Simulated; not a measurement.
# Yb3TiAs3: one candidate of a structure search, part 2 of 2

The task: take a trial cell of Yb3TiAs3 to zero force and stress.

DFT PBE, scalar-relativistic, plane waves, PAW.

## Step 5: Relaxation on the finer mesh

The end of the coarse run is made exact in the group found at a tolerance of 0.06 Å and reduced to its primitive cell.

The input, input.yaml:

```yaml
crystal:
  lattice:
    - [5.7106626736, 0.0, 0.0]
    - [0.0, 5.7106626736, 0.0]
    - [0.0, 0.0, 5.7106626736]
  atoms:
    - { symbol: Yb, position: [0.5, 0.5, 0.0] }
    - { symbol: Yb, position: [0.0, 0.5, 0.5] }
    - { symbol: Yb, position: [0.5, 0.0, 0.5] }
    - { symbol: Ti, position: [0.5, 0.5, 0.5], spin: 1.38 }
    - { symbol: As, position: [0.5, 0.0, 0.0] }
    - { symbol: As, position: [0.0, 0.5, 0.0] }
    - { symbol: As, position: [0.0, 0.0, 0.5] }
basis:
  ecutwfc: 420
kpoints:
  mp_grid: { grid: [8, 8, 8] }
hamiltonian:
  xc: pbe
scf:
  occupations: { method: gaussian, width: 0.1 }
output:
  forces: true
  stress: true
  eigenvalues: true
  populations: true
magnetization:
  spin_polarized: true
relax:
  adjacent_minimum: "off"
  f_tol: 0.01
  max_steps: 80
  cell: { stress_tol: 0.05 }
```

Started as:

```bash
> dft run input.yaml --threads 1 --pin off --max-ram 2048MiB --backend cpu --events-out ev --progress --plain --runs-dir out
```

Standard output, shortened:

```text
Warning: RAYON_NUM_THREADS=1 ignored (pool sized by the plan → 1); use --threads N
Yb: projections on atomic orbitals take those of the free atom [Kr 4d10] 4f14 5s2 5p6 5d0 6s2, of charge +0.00 (hamiltonian.pseudopotentials.projection_atoms); the dataset's partial waves leave at most 1.5e-4 of an orbital's norm unspanned inside its sphere
[...]
Pseudopotentials: kind: paw
Pseudopotential: Yb, paw, valence charge 24, recommended cutoff 420 eV (normal), Yb.paw
Pseudopotential: Ti, paw, valence charge 12, recommended cutoff 420 eV (normal), Ti.paw
Pseudopotential: As, paw, valence charge 15, recommended cutoff 420 eV (normal), As.paw
Functional definition: PBE
[...]
Crystal: 7 atoms, lattice volume = 186.234 Å³
Basis set: ecut = 420 eV, 3743 PW (Γ), exchange–correlation on 80×80×80 points (8 copies of the dense FFT grid, shifted against one another)
[...]
  cell:  # Å, volume = 190.1188 Å³
    - [5.750095500278676, -4.81482486096809e-35, 0.0]
    - [-1.925929944387236e-34, 5.750095500278676, 0.0]
    - [1.6049416203226965e-35, 0.0, 5.750095500278676]
  atoms:
    - { symbol: Yb, position: [0.5, 0.5, 1.4313997357406033e-46] }
    - { symbol: Yb, position: [-3.4616562714450643e-46, 0.5, 0.5] }
    - { symbol: Yb, position: [0.5, 8.325488342231033e-46, 0.5] }
    - { symbol: Ti, position: [0.5, 0.5, 0.5] }
    - { symbol: As, position: [0.5, -2.921224917542366e-46, -6.134570296031155e-47] }
    - { symbol: As, position: [-1.7980115847143815e-45, 0.5, -4.0897135306874384e-47] }
    - { symbol: As, position: [-1.7264432981678315e-45, -1.08085286168168e-46, 0.5] }
--- Löwdin populations: 7 sites ---
  site symbol       q [e]    m [muB]
     0     Yb     24.2419     0.0279
     1     Yb     24.2419     0.0279
     2     Yb     24.2419     0.0279
     3     Ti     11.3643     1.5347
     4     As     14.9147    -0.0294
     5     As     14.9147    -0.0294
     6     As     14.9147    -0.0294
  spilling = 0.001287 (of n_electrons = 129.000000)
```

Run time: 9 min. Hardware: 1 thread of Arm Neoverse V1, shared host; peak memory 1 GiB.

The steps of the relaxation:

| step | E - E(step 1) (eV/cell) | largest force component (eV/Å) | pressure (GPa) | volume (Å³) |
| --- | --- | --- | --- | --- |
| 1 | 0.0000 | 0.0000 | 0.78 | 186.23 |
| 2 | -0.0084 | 0.0000 | -0.13 | 190.78 |
| 3 | -0.0087 | 0.0000 | -0.01 | 190.12 |
| 4 | -0.0092 | 0.0000 | 0.00 | 190.12 |

Step 1 is the start. Step 4 repeats the geometry before it on a plane-wave basis chosen anew for that cell, so its energy need not be comparable with the rows above.

|  | before | after | change |
| --- | --- | --- | --- |
| a (Å) | 5.711 | 5.750 | +0.7 % |
| b (Å) | 5.711 | 5.750 | +0.7 % |
| c (Å) | 5.711 | 5.750 | +0.7 % |
| volume (Å³/atom) | 26.60 | 27.16 | +2.1 % |
| shortest distance (Å) | 2.855 | 2.875 | +0.7 % |
| space group (0.01 Å) | Pm-3m | Pm-3m | same |

Forces and stress were held to the start's 48 operations: a distortion of lower symmetry was not tested.

Per atom:

```
atom  moment in the atom's sphere (μB)  Löwdin electrons
 Yb1                             -0.05             24.24
 Yb2                             -0.05             24.24
 Yb3                             -0.05             24.24
 Ti4                              1.28             11.36
 As5                             -0.02             14.91
 As6                             -0.02             14.91
 As7                             -0.02             14.91
```

The Löwdin counts miss 0.17 of the 129 electrons, which the atomic orbitals do not span, so they are no charges.

## Step 6: Changing settings: lower_state_search standard

input.yaml, as its differences from that of step 5:

```diff
@@ -2,5 +2,5 @@
   lattice:
-    - [5.7106626736, 0.0, 0.0]
-    - [0.0, 5.7106626736, 0.0]
-    - [0.0, 0.0, 5.7106626736]
+    - [5.7500955003, 0.0, 0.0]
+    - [0.0, 5.7500955003, 0.0]
+    - [0.0, 0.0, 5.7500955003]
   atoms:
@@ -21,13 +21,8 @@
   occupations: { method: gaussian, width: 0.1 }
+  lower_state_search: standard
 output:
   forces: true
+  eigenvalues: true
   stress: true
-  eigenvalues: true
-  populations: true
 magnetization:
   spin_polarized: true
-relax:
-  adjacent_minimum: "off"
-  f_tol: 0.01
-  max_steps: 80
-  cell: { stress_tol: 0.05 }
```

Started as:

```bash
> dft run input.yaml --threads 1 --pin off --max-ram 2048MiB --backend cpu --events-out ev --progress --plain --runs-dir out
```

Standard output, shortened:

```text
Warning: RAYON_NUM_THREADS=1 ignored (pool sized by the plan → 1); use --threads N
[...]
Pseudopotentials: kind: paw
Pseudopotential: Yb, paw, valence charge 24, recommended cutoff 420 eV (normal), Yb.paw
Pseudopotential: Ti, paw, valence charge 12, recommended cutoff 420 eV (normal), Ti.paw
Pseudopotential: As, paw, valence charge 15, recommended cutoff 420 eV (normal), As.paw
Functional definition: PBE
[...]
Crystal: 7 atoms, lattice volume = 190.119 Å³
Basis set: ecut = 420 eV, 3743 PW (Γ), exchange–correlation on 80×80×80 points (8 copies of the dense FFT grid, shifted against one another)
Bands: 79, of which v1, the nominal top of the filled ones, is band 65 counted from 1 (64 counted from 0)
Symmetry: 48 space group operations
Space group: Pm-3m (ITA 221), of the structure as read, at distance tolerance 5.8e-5 Å
[...]
Magnetization: 1.5446 μB (65.2723 up, 63.7277 down)
Absolute magnetization: 2.2815 μB (∫|ρ↑−ρ↓|, with the PAW one-centre terms)
Spin contamination: 0.2558 ħ² per cell (⟨S²⟩ above its minimum at these occupations)
[...]
Free energy (F): -58452.475152 eV
[...]
E sigma→0 (E₀):  -58452.455203 eV
Entropy (-TS):   -0.039897 eV (-5.700 meV/atom)
Fermi energy:    9.861822 eV
[...]
--- Forces (eV/Å), atoms counted from 1 ---
  atom   1  Yb     0.00000000    -0.00000000    -0.00000000
  atom   2  Yb     0.00000000    -0.00000000    -0.00000000
  atom   3  Yb     0.00000000    -0.00000000    -0.00000000
  atom   4  Ti     0.00000000    -0.00000000     0.00000000
  atom   5  As     0.00000000     0.00000000     0.00000000
  atom   6  As     0.00000000     0.00000000     0.00000000
  atom   7  As    -0.00000000     0.00000000     0.00000000
[...]
--- Stress (GPa, compression-positive) ---
       -0.004521       0.000000       0.000000
        0.000000      -0.004521       0.000000
        0.000000       0.000000      -0.004521
  P = ⅓ Tr σ = -0.0045 GPa (-0.045 kbar)
--- Band table (eV; the first three rows and the last of 70) ---
[...]
```

It took 2.6 min on 1 thread of Arm Neoverse V1, shared host; peak memory 1 GiB.

```
    run     ending  energy change  pressure (GPa)  gap (eV)  abs. moment (μB)  force (eV/Å)  cycles     time
 step 5  converged              0             0.0      0.00              2.28          0.00       -    9 min
variant  converged   0.0 meV/atom             0.0      0.00              2.28          0.00      18  2.6 min
```

Changing the search for lower states leaves the energy as it was (0.0 meV/atom).

## Step 7: Outcome

This closing draws on all 2 parts. Changes of volume or cell count from the first structure of part 1.

| quantity | value |
| --- | --- |
| symmetry at the end (tolerance 0.05 Å) | space group Pm-3m (No. 221) |
| conventional cell | a = 5.750 Å, b = 5.750 Å, c = 5.750 Å, α = 90.00°, β = 90.00°, γ = 90.00° |
| volume | 27.16 Å³/atom |
| energy over the elements | +0.10 eV/atom |
| gap on the mesh | none (metal) |
| total moment | 1.54 μB/cell |

**Reading.** The space group Pm-3m (No. 221) is kept, and the volume per atom grows by 19.9 % from the first guess. The formation energy is positive, so the separate elements lie lower. No finished test with a distortion of lower symmetry is shown, so the end may be a saddle point. The runs treat Yb without spin-orbit coupling. Where the f shell of Ce or Yb is open, it has no Hubbard U here, which places its levels poorly. Other magnetic orders were not searched.
